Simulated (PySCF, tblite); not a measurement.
**C₅H₁₁BrGeSi: geometry, infrared bands and NMR shifts**

Wanted: the infrared bands and NMR shifts of C₅H₁₁BrGeSi (`[SiH3]/[C]([GeH3])=C(/Br)C1CC1`), by calculation.

Programs: tblite 0.8.0 and PySCF 2.14.0, with density-fitted response routines of our own. Each step states its level of theory. These are calculated values for one molecule in the gas phase, unless marked as measured. Atoms count from 0, in the outputs and in this text.

### 1 The starting structure

19 atoms, charge 0, multiplicity 1; geometry from: force field or distance geometry start.

Bonds of the start (Å): Si0–C1 1.85, C1–Ge2 1.91, C1–C3 1.33, C3–Br4 1.91, C3–C5 1.50, C5–C6 1.51, C6–C7 1.53, C7–C5 1.50, Si0–H8 1.48, Si0–H9 1.46, Si0–H10 1.46, Ge2–H11 1.54, Ge2–H12 1.56, Ge2–H13 1.55, C5–H14 1.09, C6–H15 1.09, C6–H16 1.11, C7–H17 1.09, C7–H18 1.12.

### 2 Geometry optimisation with GFN2-xTB

Job settings and geometry (Å):

```
{"job": {"kind": "relax", "xc": "GFN2-xTB", "basis": "xTB"}, "charge": 0, "multiplicity": 1}
Si     1.325700    -0.537100     1.741500
C      1.107800     0.073800     0.006900
Ge     2.658000     0.733700    -0.894300
C     -0.058600     0.065700    -0.624100
Br    -0.166700     0.712200    -2.418400
C     -1.288600    -0.452800     0.050100
C     -2.477100    -0.586100    -0.867000
C     -2.462100     0.461100     0.245000
H      0.484800    -1.727600     2.025300
H      1.000100     0.457100     2.762600
H      2.729100    -0.909300     1.918800
H      2.711800     0.259600    -2.356700
H      2.597000     2.290700    -0.882800
H      3.891400     0.304900    -0.062300
H     -1.095100    -1.182300     0.838300
H     -2.440200    -0.150200    -1.867500
H     -3.035200    -1.528600    -0.679900
H     -2.426100     1.497700    -0.098100
H     -3.065800     0.226600     1.155200
```

Launch:

```bash
OMP_NUM_THREADS=1 python probes_run.py task.json out
```

One launch serves the whole session: the jobs run in the order shown.

The program printed:

```text
step      E/eV     max force
  0    -652.44704    1.838
  1    -652.63256    1.062
  2    -652.74506    0.727
  3    -652.78647    0.621
  4    -652.81546    0.496
  5    -652.84494    0.488
  6    -652.86528    0.366
  7    -652.87924    0.314
  8    -652.89523    0.353
  9    -652.90931    0.341
 10    -652.91868    0.177
 11    -652.92389    0.148
 12    -652.92840    0.171
 13    -652.93401    0.241
 14    -652.93896    0.197
 15    -652.94202    0.135
 16    -652.94389    0.105
 17    -652.94564    0.101
 18    -652.94759    0.123
 19    -652.94960    0.143
 20    -652.95148    0.113
 21    -652.95328    0.136
 22    -652.95497    0.110
 23    -652.95635    0.096
 24    -652.95747    0.098
 25    -652.95858    0.103
 26    -652.95977    0.114
 27    -652.96100    0.080
 28    -652.96211    0.070
 29    -652.96307    0.068
 30    -652.96402    0.080
 31    -652.96501    0.091
 32    -652.96588    0.077
 33    -652.96659    0.074
 34    -652.96734    0.072
 35    -652.96844    0.092
 36    -652.97008    0.152
 37    -652.97209    0.167
 38    -652.97404    0.118
 39    -652.97587    0.117
 40    -652.97801    0.119
 41    -652.98086    0.158
 42    -652.98391    0.173
 43    -652.98612    0.100
 44    -652.98740    0.091
 45    -652.98835    0.082
 46    -652.98939    0.081
 47    -652.99045    0.066
 48    -652.99144    0.088
 49    -652.99248    0.094
 50    -652.99378    0.110
 51    -652.99537    0.114
 52    -652.99690    0.088
 53    -652.99819    0.101
 54    -652.99927    0.077
 55    -653.00036    0.093
 56    -653.00121    0.067
 57    -653.00221    0.075
 58    -653.00331    0.092
 59    -653.00474    0.114
 60    -653.00616    0.107
 61    -653.00721    0.060
 62    -653.00789    0.058
 63    -653.00853    0.072
 64    -653.00931    0.089
 65    -653.01021    0.083
 66    -653.01096    0.053
 67    -653.01140    0.050
 68    -653.01176    0.041
 69    -653.01225    0.048
 70    -653.01268    0.050
 71    -653.01306    0.050
 72    -653.01336    0.043
 73    -653.01368    0.041
 74    -653.01407    0.048
 75    -653.01454    0.054
 76    -653.01500    0.048
 77    -653.01539    0.044
 78    -653.01575    0.053
 79    -653.01613    0.052
 80    -653.01652    0.038
 81    -653.01681    0.030
 82    -653.01699    0.031
 83    -653.01711    0.031
 84    -653.01726    0.029
 85    -653.01748    0.032
 86    -653.01775    0.037
 87    -653.01796    0.029
 88    -653.01810    0.028
 89    -653.01822    0.022
 90    -653.01837    0.028
 91    -653.01856    0.035
 92    -653.01878    0.035
 93    -653.01896    0.030
 94    -653.01909    0.025
 95    -653.01921    0.031
 96    -653.01939    0.041
 97    -653.01964    0.038
 98    -653.01988    0.034
 99    -653.02004    0.024
100    -653.02013    0.022
101    -653.02020    0.027
102    -653.02029    0.023
103    -653.02038    0.018
104    -653.02045    0.016
105    -653.02050    0.015
106    -653.02055    0.018
107    -653.02062    0.023
108    -653.02069    0.019
109    -653.02074    0.014
110    -653.02077    0.013
111    -653.02080    0.013
112    -653.02086    0.018
113    -653.02093    0.021
114    -653.02100    0.018
115    -653.02104    0.012
116    -653.02106    0.010
117    -653.02108    0.015
118    -653.02111    0.016
119    -653.02114    0.012
120    -653.02116    0.009
```

The steps of the relaxation: (not every step is listed)

```tsv
step	energy from step 0 (eV)	largest force (eV/Å)
0	0.0000	1.8378
1	-0.1855	1.0624
2	-0.2980	0.7265
3	-0.3394	0.6205
4	-0.3684	0.4960
5	-0.3979	0.4878
6	-0.4182	0.3665
7	-0.4322	0.3141
8	-0.4482	0.3535
18	-0.5005	0.1230
28	-0.5151	0.0702
38	-0.5270	0.1182
48	-0.5444	0.0883
58	-0.5563	0.0916
68	-0.5647	0.0414
78	-0.5687	0.0529
88	-0.5711	0.0285
98	-0.5728	0.0336
108	-0.5736	0.0187
115	-0.5740	0.0122
116	-0.5740	0.0105
117	-0.5740	0.0150
118	-0.5741	0.0164
119	-0.5741	0.0117
120	-0.5741	0.0093
```

Distances of close pairs at the start and the end, largest changes first:

```tsv
bond	before (Å)	after (Å)	change (Å)
Ge2–H12	1.558	1.496	-0.062
Ge2–H13	1.548	1.498	-0.050
C1–Ge2	1.911	1.959	+0.048
Ge2–H11	1.538	1.496	-0.042
C7–H18	1.117	1.079	-0.038
Si0–C1	1.852	1.889	+0.037
C6–C7	1.528	1.491	-0.037
C6–H16	1.111	1.079	-0.032
```

The end geometry stands in the next job.

### 3 Harmonic vibrations with GFN2-xTB

Job settings and geometry (Å):

```
{"job": {"kind": "ir", "xc": "GFN2-xTB", "basis": "xTB"}, "charge": 0, "multiplicity": 1}
Si     1.429102    -0.807422     1.738322
C      1.147572     0.061755     0.084981
Ge     2.681031     0.772125    -0.905737
C     -0.066507     0.218874    -0.432042
Br    -0.212340     1.126628    -2.134984
C     -1.340137    -0.220122     0.145249
C     -2.478962    -0.714526    -0.709940
C     -2.602235     0.591474    -0.001862
H      0.919473    -2.180178     1.653950
H      0.727094    -0.071524     2.795301
H      2.866369    -0.821125     2.005189
H      2.804391     0.143563    -2.257412
H      2.575888     2.254314    -1.080090
H      3.937638     0.482120    -0.143316
H     -1.198298    -0.721736     1.096200
H     -2.350395    -0.702546    -1.781750
H     -3.043142    -1.559442    -0.345992
H     -2.553831     1.495237    -0.590148
H     -3.252516     0.661782     0.856618
```

The program printed:

```text
mode    cm-1     km/mol
  1      46.5      0.18
  2      69.6      0.30
  3     115.4      0.56
  4     116.2      0.42
  5     155.6      1.08
  6     176.2      0.06
  7     176.7      0.01
  8     216.1      0.12
  9     246.4      1.59
 10     290.9      0.17
 11     311.5      6.95
 12     435.2      4.23
 13     505.0     13.55
 14     520.3      8.17
 15     527.6     25.67
 16     536.1    100.09
 17     586.2    148.92
 18     653.9     28.15
 19     769.5    556.78
 20     772.8     93.67
 21     789.1    129.37
 22     792.8     65.50
 23     803.1    319.03
 24     845.4    137.85
 25     859.1    111.42
 26     866.7     68.15
 27     869.6     23.33
 28     943.4    143.70
 29     948.3      0.84
 30    1031.1     16.69
 31    1071.3      0.61
 32    1071.8      4.33
 33    1081.6      0.10
 34    1145.4     69.22
 35    1150.9      0.35
 36    1253.0      2.44
 37    1359.0     10.28
 38    1431.8      4.45
 39    1479.3      4.80
 40    1616.5    296.10
 41    1969.7    129.44
 42    2055.1    459.09
 43    2059.7    345.02
 44    2230.4    165.16
 45    2233.2    384.95
 46    2273.3    283.36
 47    3035.0     17.52
 48    3090.8      8.08
 49    3092.2     20.81
 50    3097.4      0.31
 51    3113.7     60.36
```

Which atoms move in the most intense modes:

```tsv
cm⁻¹	km/mol	atoms
770	556.8	H12 21 %, H11 20 %, H13 19 %, H10 15 %
803	319.0	H10 18 %, H8 17 %, H9 15 %, H12 11 %
1616	296.1	C3 53 %, C1 43 %
2055	459.1	H13 62 %, H12 25 %, H11 12 %
2060	345.0	H11 56 %, H12 42 %
2230	165.2	H9 65 %, H8 33 %
2233	384.9	H8 64 %, H9 32 %
2273	283.4	H10 97 %
```

### 4 Shielding tensors: PBE0/pcSseg-1

The job, as its differences from that of step 3:

```diff
@@ -1,2 +1,2 @@
-{"job": {"kind": "ir", "xc": "GFN2-xTB", "basis": "xTB"}, "charge": 0, "multiplicity": 1}
+{"job": {"kind": "nmr", "xc": "PBE0", "basis": "pcSseg-1"}, "charge": 0, "multiplicity": 1}
 Si     1.429102    -0.807422     1.738322
```

With the program's defaults for keys left out, this is: GIAO PBE0/pcSseg-1 NMR shielding, non-relativistic, gas phase.

The program printed:

```text
coarse grid: 74256 points
cycle   1  E = -5136.2053134656  dE = -9.308e-01  |g| = 1.133e+00  |ddm| = 4.327e+00
cycle   2  E = -5136.1720957934  dE =  3.322e-02  |g| = 1.001e+00  |ddm| = 1.015e+00
cycle   3  E = -5136.2713017333  dE = -9.921e-02  |g| = 2.510e-01  |ddm| = 7.812e-01
cycle   4  E = -5136.2821683970  dE = -1.087e-02  |g| = 1.189e-01  |ddm| = 3.175e-01
cycle   5  E = -5136.2854770286  dE = -3.309e-03  |g| = 1.567e-02  |ddm| = 1.240e-01
cycle   6  E = -5136.2855187754  dE = -4.175e-05  |g| = 4.407e-03  |ddm| = 2.004e-02
cycle   7  E = -5136.2855236317  dE = -4.856e-06  |g| = 2.024e-03  |ddm| = 8.459e-03
final grid: 153176 points
cycle   8  E = -5136.2854935678  dE =  1.734e-06  |g| = 3.282e-03  |ddm| = 6.896e-03
cycle   9  E = -5136.2854879082  dE =  5.660e-06  |g| = 5.633e-03  |ddm| = 1.106e-02
cycle  10  E = -5136.2854962984  dE = -8.390e-06  |g| = 2.434e-04  |ddm| = 7.107e-03
cycle  11  E = -5136.2854963084  dE = -1.002e-08  |g| = 5.779e-05  |ddm| = 2.393e-04
cycle  12  E = -5136.2854963093  dE = -8.722e-10  |g| = 1.070e-05  |ddm| = 7.015e-05
converged SCF energy = -5136.2854963093

GIAO shielding tensors (ppm)
atom      isotropic    diamagn.    paramagn.     s11        s22        s33       span
  0 Si     428.348     881.655    -453.308    389.870    427.834    467.339     77.470
  1 C       58.416     262.380    -203.964    -26.150     51.213    150.184    176.335
  2 Ge    1557.865    2753.357   -1195.491   1467.057   1526.778   1679.761    212.705
  3 C       10.092     252.176    -242.085   -108.627     61.064     77.838    186.465
  4 Br    1926.751    3125.515   -1198.764   1351.942   1716.141   2712.171   1360.229
  5 C      161.189     245.511     -84.322    122.383    143.595    217.589     95.206
  6 C      175.104     253.935     -78.831    143.843    176.161    205.308     61.465
  7 C      175.041     253.949     -78.908    143.640    176.080    205.402     61.761
  8 H       27.166      29.996      -2.830     23.199     26.135     32.162      8.963
  9 H       27.168      29.991      -2.823     23.228     26.085     32.191      8.963
 10 H       27.389      29.836      -2.447     22.756     27.204     32.207      9.451
 11 H       27.373      28.785      -1.412     19.887     24.440     37.791     17.904
 12 H       27.390      28.771      -1.381     19.948     24.399     37.824     17.875
 13 H       27.828      28.923      -1.095     20.286     23.261     39.937     19.651
 14 H       29.893      33.479      -3.586     21.491     30.040     38.150     16.659
 15 H       30.536      32.019      -1.483     23.134     31.371     37.103     13.969
 16 H       30.865      30.430       0.434     24.779     26.302     41.512     16.733
 17 H       30.553      32.039      -1.486     23.129     31.412     37.118     13.989
 18 H       30.855      30.456       0.399     24.785     26.297     41.483     16.698
```

Run time: 66 s. Hardware: 1 thread of Arm Neoverse V2, shared host; peak memory 1.2 GiB.

The references, computed at this level on geometries of the same kind, shield at (ppm): 1H TMS 31.72, 13C TMS 186.9, 29Si TMS 349.2, 73Ge GeMe4 1331, 79Br HBr 2622. Their shielding less the atom's gives the shift. The references are single molecules in the gas phase. Atoms listed in one row are averaged.

```tsv
atoms	environment	σ (ppm)	δ (ppm)
C3	fully substituted alkene carbon	10.1	176.8
C1	fully substituted alkene carbon	58.4	128.5
C5	three-membered-ring carbon	161.2	25.7
C6, C7	three-membered-ring carbon	175.1	11.9
H8, H9, H10	hydrogen on a silicon bonded to C	27.24	4.48
H11, H12, H13	hydrogen on a germanium bonded to C	27.53	4.19
H14	hydrogen on a three-membered-ring carbon	29.89	1.82
H15, H17	hydrogen on a three-membered-ring carbon	30.54	1.17
H16, H18	hydrogen on a three-membered-ring carbon	30.86	0.86
Si0	silicon bonded to C, 3 H	428.3	-79.2
Ge2	germanium bonded to C, 3 H	1558	-227
Br4	bromine bonded to C	1927	695
```

Charges from the same density, by scheme (e):

```tsv
atoms	Mulliken	IAO	Hirshfeld	ESP fit
Si0	0.53	0.60	0.30	0.38
C1	-0.70	-0.54	-0.20	-0.14
Ge2	0.37	0.48	0.26	0.29
C3	0.06	0.01	0.02	-0.21
Br4	-0.15	-0.02	0.04	0.01
C5	-0.26	-0.14	-0.04	0.05
C6, C7	-0.16	-0.28	-0.09	-0.26
```

Mayer bond orders: Si0–C1 0.86, C1–Ge2 0.83, C1–C3 1.75, C3–Br4 1.04, C3–C5 1.04, C5–C6 0.93, C6–C7 0.97, C7–C5 0.93.

Ring of atoms C5, C6, C7: NICS(0) -43.5, NICS(1) -9.2, NICS(1)zz -26.8 ppm (means of both faces).

The two faces differ (NICS(1)zz -29.9 and -23.8 ppm).

In rings of three or four atoms NICS is ruled by the nearby σ bonds, so it says little on aromaticity.

### 5 Outcome

```
                                                               quantity                             value
                              strongest single infrared mode (GFN2-xTB)              770 cm⁻¹, 557 km/mol
                                           zero-point energy (GFN2-xTB)                     81.3 kcal/mol
13C shifts against TMS (PBE0/pcSseg-1, means over atoms taken as alike)      176.8, 128.5, 25.7, 11.9 ppm
 1H shifts against TMS (PBE0/pcSseg-1, means over atoms taken as alike)  4.48, 4.19, 1.82, 1.17, 0.86 ppm
                                29Si shifts against TMS (PBE0/pcSseg-1)                         -79.2 ppm
                              73Ge shifts against GeMe4 (PBE0/pcSseg-1)                          -227 ppm
                                79Br shifts against HBr (PBE0/pcSseg-1)                           695 ppm
```

What this shows: Relaxing lowered the energy by 0.574 eV in 120 steps; the close pair that moved most is Ge2–H12, from 1.558 to 1.496 Å. All 51 modes are real, so the xTB geometry is a minimum. Unscaled tight-binding wavenumbers are off by several per cent, some by more. Its intensities can rank the bands wrongly. C3 stands next to heavy halogen, whose spin-orbit shielding this run leaves out, so the computed shift lies too far downfield, most of all for carbon beside Br or I. At PBE0/pcSseg-1: The largest span, 1360 ppm, is at Br4, where the paramagnetic term is -1199 ppm. Spin-orbit coupling is left out, which matters for shieldings and couplings at and beside the heavy atoms.
